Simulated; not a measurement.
# Y3SiC: properties of a relaxed candidate

Aim: for this structure of Y3SiC, see whether it has a gap, which orbitals make up the states near it and how charge is shared, tighten the relaxation and compute its phonons.

Computed with an electronic-structure code (DFT PBE, scalar-relativistic, plane waves, PAW, unless a step's input says otherwise).

1 further run of the same task is left out (set aside as unsound or not needed).

## Step 1: The structure to begin with

Symmetry: P4/mbm, No. 127, tetragonal system. The conventional cell has a = 6.735 Å, b = 6.735 Å, c = 4.871 Å, α = 90.00°, β = 90.00°, γ = 90.00°. Around Y (site symmetry m2m) lie 2 C at 2.43 Å and 2 Si at 3.08 Å. Around Y (site symmetry 4/m) lie 2 C at 2.44 Å and 4 Si at 3.37 Å. Si (site symmetry mmm) is surrounded by 8 Y at 3.08 to 3.37 Å. C (site symmetry 4/m) is surrounded by 6 Y at 2.43 to 2.44 Å.

Structure file:

```
CELL_PARAMETERS angstrom
6.73489 0.00000 0.00000
0.00000 6.73489 0.00000
0.00000 0.00000 4.87091
ATOMIC_POSITIONS crystal
Y 0.80181 0.30181 0.00000
Y 0.69819 0.80181 0.00000
Y 0.50000 0.50000 0.50000
Y 0.19819 0.69819 0.00000
Y 0.30181 0.19819 0.00000
Y 0.00000 0.00000 0.50000
Si 0.00000 0.50000 0.50000
Si 0.50000 0.00000 0.50000
C 0.50000 0.50000 0.00000
C 0.00000 0.00000 0.00000
```

The cell was relaxed beforehand at this level, from a generated guess; it is a trial structure. At a tolerance of 0.05 Å it has space group P4/mbm (No. 127); it has 22.09 Å³/atom, an uncorrected energy of -0.51 eV/atom over the elements.

## Step 2: Bands, states and charges

Input file input.yaml:

```yaml
crystal:
  lattice:
    - [6.7348948358, 0.0, 0.0]
    - [0.0, 6.7348948358, 0.0]
    - [0.0, 0.0, 4.8709129006]
  atoms:
    - { symbol: "Y", position: [0.8018079006, 0.3018079006, 0.0] }
    - { symbol: "Y", position: [0.6981920994, 0.8018079006, 0.0] }
    - { symbol: "Y", position: [0.5, 0.5, 0.5] }
    - { symbol: "Y", position: [0.1981920994, 0.6981920994, 0.0] }
    - { symbol: "Y", position: [0.3018079006, 0.1981920994, 0.0] }
    - { symbol: "Y", position: [0.0, 0.0, 0.5] }
    - { symbol: Si, position: [0.0, 0.5, 0.5] }
    - { symbol: Si, position: [0.5, 0.0, 0.5] }
    - { symbol: C, position: [0.5, 0.5, 0.0] }
    - { symbol: C, position: [0.0, 0.0, 0.0] }
basis:
  ecutwfc: 420
kpoints:
  mp_grid: { grid: [6, 6, 8] }
  band_path:
    path:
      - [[0.0, 0.0, 0.0], [0.0, 0.5, 0.0], [0.5, 0.5, 0.0], [0.0, 0.0, 0.0], [0.0, 0.0, 0.5], [0.0, 0.5, 0.5], [0.5, 0.5, 0.5], [0.0, 0.0, 0.5]]
      - [[0.0, 0.5, 0.0], [0.0, 0.5, 0.5]]
      - [[0.5, 0.5, 0.0], [0.5, 0.5, 0.5]]
    npoints: 14
hamiltonian:
  xc: pbe
scf:
  occupations: { method: gaussian, width: 0.1 }
  n_extra_bands: 25
output:
  forces: true
  stress: true
  eigenvalues: true
  populations: true
  dos: { projected: true, de: 0.02, nscf_kmesh: { grid: [8, 8, 10] } }
  bader: true
  write_density: true
  write_potential: true
  elf: true
  volumetric_format: npy
```

On the command line:

```sh
> dft run input.yaml --threads 1 --pin off --max-ram 2560MiB --backend cpu --events-out ev --progress --plain --runs-dir out
```

Standard output:

```text
Warning: RAYON_NUM_THREADS=1 ignored (pool sized by the plan → 1); use --threads N
scf.n_extra_bands = 25 over 41 filled bands (N_el = 82.0): the run solves 66 bands
Engine: dft, aarch64-unknown-linux-gnu
Pseudopotentials: kind: paw
Pseudopotential: Y, paw, valence charge 11, recommended cutoff 420 eV (normal), Y.paw
Pseudopotential: Si, paw, valence charge 4, recommended cutoff 420 eV (normal), Si.paw
Pseudopotential: C, paw, valence charge 4, recommended cutoff 420 eV (normal), C.paw
Functional definition: PBE
  parameter kappa = 0.804
  parameter beta = 0.06672455060314922
  exchange = pbe_x(kappa = kappa, mu = beta*pi^2/3)
  correlation = pbe_c(beta = beta)
Crystal: 10 atoms, lattice volume = 220.939 Å³
Basis set: ecut = 420 eV, 4265 PW (Γ), exchange–correlation on 96×96×72 points (8 copies of the dense FFT grid, shifted against one another)
Bands: 66, of which v1, the nominal top of the filled ones, is band 41 counted from 1 (40 counted from 0)
Symmetry: 16 space group operations
Space group: P4/mbm (ITA 127), of the structure as read, at distance tolerance 6.0e-5 Å
k-points: 50 of 288
Non-local potential: Y, projectors of the file, l = 0: 3, l = 1: 2, l = 2: 2, l = 3: 1
Non-local potential: Si, projectors of the file, l = 0: 2, l = 1: 2, l = 2: 2
Non-local potential: C, projectors of the file, l = 0: 2, l = 1: 2, l = 2: 1
PAW form: soft (Blöchl's): semilocal exchange-correlation on the pseudo side does not see the compensation charge
PAW one-centre angular grid: Y, 590 points (default); XC on 64 Gauss nodes
PAW one-centre angular grid: Si, 110 points (default); XC on 64 Gauss nodes
PAW one-centre angular grid: C, 110 points (default); XC on 64 Gauss nodes
Initial density: superposition of atomic densities (neutral atoms: chi_scale 0, normalization atom), corrected by the library's trained network
Initial wavefunctions: pseudopotential atomic-orbital guess
Functional: x = pbe(κ = 0.804, μ = 0.2195149727645171), c = pbe(β = 0.06672455060314922)
SCF iter   1: F=—  HF=-24870.679211 eV  |F-HF|=—  |Δ(HF+E_count)|=         —  Δρ=3.51e-3  dr2=6.91e-2  ethr=1.77e-3  ⟨swp⟩=6.1  Hψ=13039  notcnv=0  defer=116
preconditioner: auto → Kerker (q_TF=auto, 2.313 Å⁻¹)  [metal: Δε(μ)=0.027 eV  Ē_g=6.534 eV  σ=0.100 eV  W_gap=0.15  n_scr=46 (ndim 8)  ℏωp=14.6 eV  f_vac=0.000  D(μ)=6.52/eV (n_scr^D=46)]
SCF iter   2: F=—  HF=-24870.666036 eV  |F-HF|=—  |Δ(HF+E_count)|=   1.32e-2  Δρ=1.82e-3  dr2=1.32e-2  ethr=8.43e-5  ⟨swp⟩=1.7  Hψ=4223  notcnv=0  defer=166
SCF iter   3: F=—  HF=-24870.664572 eV  |F-HF|=—  |Δ(HF+E_count)|=   1.46e-3  Δρ=8.74e-4  dr2=4.28e-3  ethr=1.61e-5  ⟨swp⟩=1.1  Hψ=2521  notcnv=0  defer=166
SCF iter   4: F=—  HF=-24870.663723 eV  |F-HF|=—  |Δ(HF+E_count)|=   8.49e-4  Δρ=1.84e-4  dr2=6.36e-5  ethr=5.22e-6  ⟨swp⟩=2.1  Hψ=3184  notcnv=0  defer=166
SCF iter   5: F=—  HF=-24870.663757 eV  |F-HF|=—  |Δ(HF+E_count)|=   3.48e-5  Δρ=4.35e-5  dr2=4.33e-6  ethr=7.76e-8  ⟨swp⟩=2.9  Hψ=4693  notcnv=0  defer=166
SCF iter   6: F=—  HF=-24870.663757 eV  |F-HF|=—  |Δ(HF+E_count)|=   1.29e-7  Δρ=8.41e-6  dr2=1.54e-7  ethr=5.28e-9  ⟨swp⟩=2.0  Hψ=3299  notcnv=0  defer=166
SCF iter   7: F=-24870.663757 eV  HF=-24870.663757 eV  |F-HF|=2.79e-9  |Δ(HF+E_count)|=   3.23e-8  Δρ=2.14e-6  dr2=1.16e-8  ethr=1.22e-10  ⟨swp⟩=13.2  Hψ=20148  notcnv=0
SCF 1 converged in 7 iterations: F = -24870.663757 eV  dr2 = 1.16e-8
NSCF: frozen V_eff on 129 k-points
NSCF: frozen V_eff on 90 k-points
SCF converged after 7 iterations
Free energy (F): -24870.663757 eV
Harris-Foulkes:  -24870.663757 eV  (|F-HF|=2.79e-9)
Internal energy: -24870.630000 eV  (E = F + TS)
E sigma→0 (E₀):  -24870.646879 eV
Entropy (-TS):   -0.033758 eV (-3.376 meV/atom)
Fermi energy:    10.448072 eV
--- Per-component energies (eV) ---
  E_band       = -582.955710
  E_kinetic    = 2090.489451
  E_local      = -3964.987994  (includes V_loc(G=0)·N_el)
  E_nonlocal   = 402.030953
  E_hartree    = 1318.741686
  E_xc         = -1250.296383
  E_vxc        = -1412.235148  (∫ρ·V_xc dr)
  E_paw        = -18174.468298  (= ΣΔE_a)
  E_vpaw       = -335.737328  (= ΣTr[D̂ρ^β])
  E_aug_tail   = 0.000040  (compensation charges beyond the density's cutoff)
  E_ewald      = -5292.139455
  E_smearing   = -0.033758  (= −TS)
  E_closure    = -0.000000  (closes the sum)
  Σ components = -24870.663757   (vs F -24870.663757, Δ=0.00e0)
--- Forces (eV/Å), atoms counted from 1 ---
  atom   1  Y      0.00014686     0.00014686     0.00000000
  atom   2  Y     -0.00014686     0.00014686     0.00000000
  atom   3  Y      0.00000000     0.00000000     0.00000000
  atom   4  Y     -0.00014686    -0.00014686     0.00000000
  atom   5  Y      0.00014686    -0.00014686     0.00000000
  atom   6  Y      0.00000000     0.00000000     0.00000000
  atom   7  Si    -0.00000000     0.00000000     0.00000000
  atom   8  Si     0.00000000    -0.00000000     0.00000000
  atom   9  C      0.00000000    -0.00000000     0.00000000
  atom  10  C      0.00000000     0.00000000     0.00000000
  max |Σ_I F_I| component: 7.59e-19 eV/Å
--- Stress (GPa, compression-positive) ---
       -0.001954       0.000000       0.000000
        0.000000      -0.001954       0.000000
        0.000000       0.000000      -0.001795
  P = ⅓ Tr σ = -0.0019 GPa (-0.019 kbar)
--- Band table (eV; the first three rows and the last of 50) ---
  k-point 0: bands = ["-32.1224", "-32.1059", "-31.9232", "-31.8941", "-31.8941", "-31.8614", "-12.3708", "-12.3708", "-12.3692", "-12.3016", "-12.2436", "-12.2318", "-12.2318", "-12.0817", "-12.0251", "-12.0251", "-12.0204", "-12.0204", "-11.9784", "-11.8515", "-11.7863", "-11.6974", "-11.6974", "-11.6244", "0.2437", "1.5769", "2.6946", "3.4363", "6.7718", "6.7718", "8.2891", "8.2891", "8.3350", "8.6524", "9.1658", "9.1658", "9.2042", "9.3277", "9.4263", "9.8018", "9.8018", "10.2398", "10.4372", "10.4372", "10.5197", "11.6803", "11.6803", "11.8852", "11.9887", "12.3331", "12.6718", "12.6718", "12.8080", "13.4956", "13.6361", "13.6361", "13.7445", "14.1762", "14.6867", "14.8012", "14.8062", "14.9390", "15.9591", "15.9591", "16.0438", "16.0445"]
  k-point 1: bands = ["-32.1202", "-32.1058", "-31.9253", "-31.8940", "-31.8940", "-31.8614", "-12.3577", "-12.3577", "-12.3532", "-12.3483", "-12.3009", "-12.2644", "-12.2644", "-12.0387", "-12.0387", "-11.9833", "-11.9833", "-11.9808", "-11.9759", "-11.8632", "-11.8007", "-11.7026", "-11.7026", "-11.6242", "0.3389", "1.6661", "2.7586", "3.4201", "6.7728", "6.7728", "8.3059", "8.3059", "8.3249", "8.3586", "8.5062", "9.1491", "9.1491", "9.5326", "9.5326", "9.5685", "9.5897", "10.0412", "10.5787", "10.8013", "10.8013", "11.7639", "11.7639", "11.8759", "12.3457", "12.4178", "12.5478", "12.5968", "12.5968", "13.5170", "13.5887", "13.6954", "13.6954", "14.1379", "14.5656", "14.5932", "14.8690", "15.2674", "15.5709", "15.9583", "15.9583", "16.3862"]
  k-point 2: bands = ["-32.1147", "-32.1057", "-31.9308", "-31.8939", "-31.8939", "-31.8612", "-12.4810", "-12.3365", "-12.3365", "-12.3057", "-12.3056", "-12.3056", "-12.2993", "-12.0682", "-12.0682", "-11.9865", "-11.9245", "-11.9245", "-11.9199", "-11.8407", "-11.8160", "-11.7149", "-11.7149", "-11.6238", "0.5864", "1.9036", "2.9225", "3.3802", "6.7579", "6.7579", "7.6106", "7.7446", "8.3860", "8.3860", "8.4683", "8.7514", "9.1241", "9.1241", "9.2135", "9.2135", "9.8812", "10.4759", "10.7463", "11.2914", "11.2914", "11.6993", "11.8437", "11.8437", "12.1227", "12.6003", "12.6003", "12.6264", "12.6573", "13.2629", "13.5678", "13.8512", "13.8512", "14.0691", "14.1477", "14.5713", "15.2661", "15.2947", "15.7939", "15.7939", "16.1903", "16.1903"]
  k-point 49: bands = ["-32.1059", "-32.1059", "-31.8998", "-31.8998", "-31.8942", "-31.8942", "-12.3996", "-12.3996", "-12.3896", "-12.3896", "-12.2124", "-12.2124", "-12.0778", "-12.0778", "-12.0362", "-12.0362", "-11.9505", "-11.9505", "-11.9076", "-11.9076", "-11.8716", "-11.8716", "-11.6833", "-11.6833", "1.6474", "1.6474", "3.4843", "3.4843", "6.5979", "6.5979", "6.5991", "6.5991", "8.3067", "8.3067", "8.4961", "8.4961", "8.5840", "8.5840", "8.7439", "8.7439", "10.4963", "10.4963", "11.7630", "11.7630", "11.7877", "11.7877", "11.9867", "11.9867", "12.0863", "12.0863", "12.3710", "12.3710", "14.2048", "14.2048", "14.2942", "14.2942", "14.8980", "14.8980", "15.0125", "15.0125", "15.3429", "15.3429", "15.4687", "15.4687", "15.7170", "15.7170"]
--- Löwdin populations: 10 sites ---
  site symbol       q [e]
     0      Y     10.4998
     1      Y     10.4998
     2      Y     10.4439
     3      Y     10.4998
     4      Y     10.4998
     5      Y     10.4439
     6     Si      4.6039
     7     Si      4.6039
     8      C      4.8126
     9      C      4.8126
  spilling = 0.003414 (of n_electrons = 82.000000)
--- Bader charges: 10 sites ---
  site symbol  charge [e]  shift [e]
     0      Y      1.4711     0.0001
     1      Y      1.4711     0.0001
     2      Y      1.5190     0.0001
     3      Y      1.4710     0.0001
     4      Y      1.4711     0.0001
     5      Y      1.5190     0.0001
     6     Si     -2.1924     0.0000
     7     Si     -2.1924     0.0000
     8      C     -2.2687     0.0002
     9      C     -2.2687     0.0002
  estimated error of the sums over rays = 8.8e-4 e
```

Run time: 7.5 min. Hardware: 1 thread of Arm Neoverse N1, shared host; peak memory 1.2 GiB.

Site by site:

| atom | Löwdin electrons | Bader charge (e) | Bader volume (Å³) |
| --- | --- | --- | --- |
| Y1 | 10.50 | +1.47 | 17.4 |
| Y2 | 10.50 | +1.47 | 17.4 |
| Y3 | 10.44 | +1.52 | 17.6 |
| Y4 | 10.50 | +1.47 | 17.4 |
| Y5 | 10.50 | +1.47 | 17.4 |
| Y6 | 10.44 | +1.52 | 17.6 |
| Si7 | 4.60 | -2.19 | 39.2 |
| Si8 | 4.60 | -2.19 | 39.2 |
| C9 | 4.81 | -2.27 | 18.8 |
| C10 | 4.81 | -2.27 | 18.8 |

The Löwdin counts miss 0.28 of the 82 electrons, which the atomic orbitals do not span, so they are no charges.

From bands.tsv, the levels nearest the Fermi level at the path's corners, in eV from the Fermi level:

```
point  band 38  band 39  band 40  band 41  band 42  band 43  band 44  band 45
    Γ    -1.12    -1.02    -0.65    -0.65    -0.21    -0.01    -0.01     0.07
    X    -1.64    -1.46    -1.46    -0.20    -0.20     0.12     0.12     1.22
    M    -1.39    -1.30    -1.30     0.03     0.03     0.17     0.17     1.70
    Γ    -1.12    -1.02    -0.65    -0.65    -0.21    -0.01    -0.01     0.07
    Z    -1.49    -1.27    -1.27    -0.18     0.70     0.84     0.84     0.92
    R    -1.84    -1.61    -1.61     0.29     0.29     0.90     0.90     1.36
    A    -1.86    -1.70    -1.70     0.05     0.05     1.31     1.31     1.34
    Z    -1.49    -1.27    -1.27    -0.18     0.70     0.84     0.84     0.92
    X    -1.64    -1.46    -1.46    -0.20    -0.20     0.12     0.12     1.22
    R    -1.84    -1.61    -1.61     0.29     0.29     0.90     0.90     1.36
    M    -1.39    -1.30    -1.30     0.03     0.03     0.17     0.17     1.70
    A    -1.86    -1.70    -1.70     0.05     0.05     1.31     1.31     1.34
```

States per cell in windows of 1 eV, from dos.tsv and pdos.tsv (zero at the Fermi level):

```csv
from,to,total,Y 5s,Y 4d,Si 3s,Si 3p,C 2p
-8,-7,3.80,0.52,0.72,2.44,0.01,0.01
-7,-6,0.20,0.01,0.04,0.14,0.00,0.00
-6,-5,0.00,0.00,0.00,0.00,0.00,0.00
-5,-4,0.00,0.00,0.00,0.00,0.00,0.00
-4,-3,5.85,0.86,1.92,0.04,1.15,1.63
-3,-2,5.90,0.46,2.08,0.06,1.41,1.67
-2,-1,12.02,0.17,4.58,0.02,3.64,3.15
-1,0,2.13,0.04,1.75,0.01,0.08,0.18
0,1,6.09,0.18,5.13,0.04,0.21,0.26
1,2,10.51,0.59,8.15,0.24,0.49,0.45
2,3,7.84,0.61,5.77,0.34,0.38,0.22
3,4,8.91,0.52,6.56,0.29,0.59,0.30
4,5,9.27,0.54,6.12,0.22,1.08,0.51
```

The solved bands begin to run out at 5.1 eV, so nothing above is shown.

Below -8 eV lie 52 or so more states.

Density in a lattice plane of the grid's cell (edges 6.73 and 4.87 Å, at 0.000 of the third edge), which holds Y and Si and C.

Ten even steps from ' ' (0.05 e/Å³) to '@' (3.61 e/Å³):
```
==--::..                                  ..::--
::::..                                      ..::
..                                              
....                                          ..
++==::                                      ::==
@@@@**::                                  ::**@@
%%@@##--                                  --##@@
@@@@**::                                  ::**@@
++==::                                      ::==
....                                          ..
..                                              
::::..                                      ..::
==--::..                                  ..::--
====--..                                  ..--==
```
Columns run along the first of these edges and rows up along the second, over one cell in 24 and 14 even steps from the bottom left corner. Atoms in the plane (fractional): Y at (0.00, 0.50), Si at (0.50, 0.50), C at (0.00, 0.00).

ELF in the same plane.

Ten even steps from '0' (0.01) to '9' (0.84):
```
479962100123432100126997
999863111246664211136899
555543223578887532234555
321112357899999875321112
997311478998789987411379
899721479964446997412799
479831489854645898413897
899721479964446997412799
997311478998789987411379
321112357899999875321112
555543223578887532234555
999863111246664211136899
479962100123432100126997
038962000013431000026983
```
Columns run along the first of these edges and rows up along the second, over one cell in 24 and 14 even steps from the bottom left corner. Atoms in the plane (fractional): Y at (0.00, 0.50), Si at (0.50, 0.50), C at (0.00, 0.00).

Both are smooth fields of the valence electrons: close to the nuclei they are not physical.

The highest ELF values outside the cores: 0.84 beside Si, off the lines to its neighbours, 1.1 Å from Si; 0.82 in the shell around C, 0.7 Å from C.

(Part 1 of 3 ends here.)
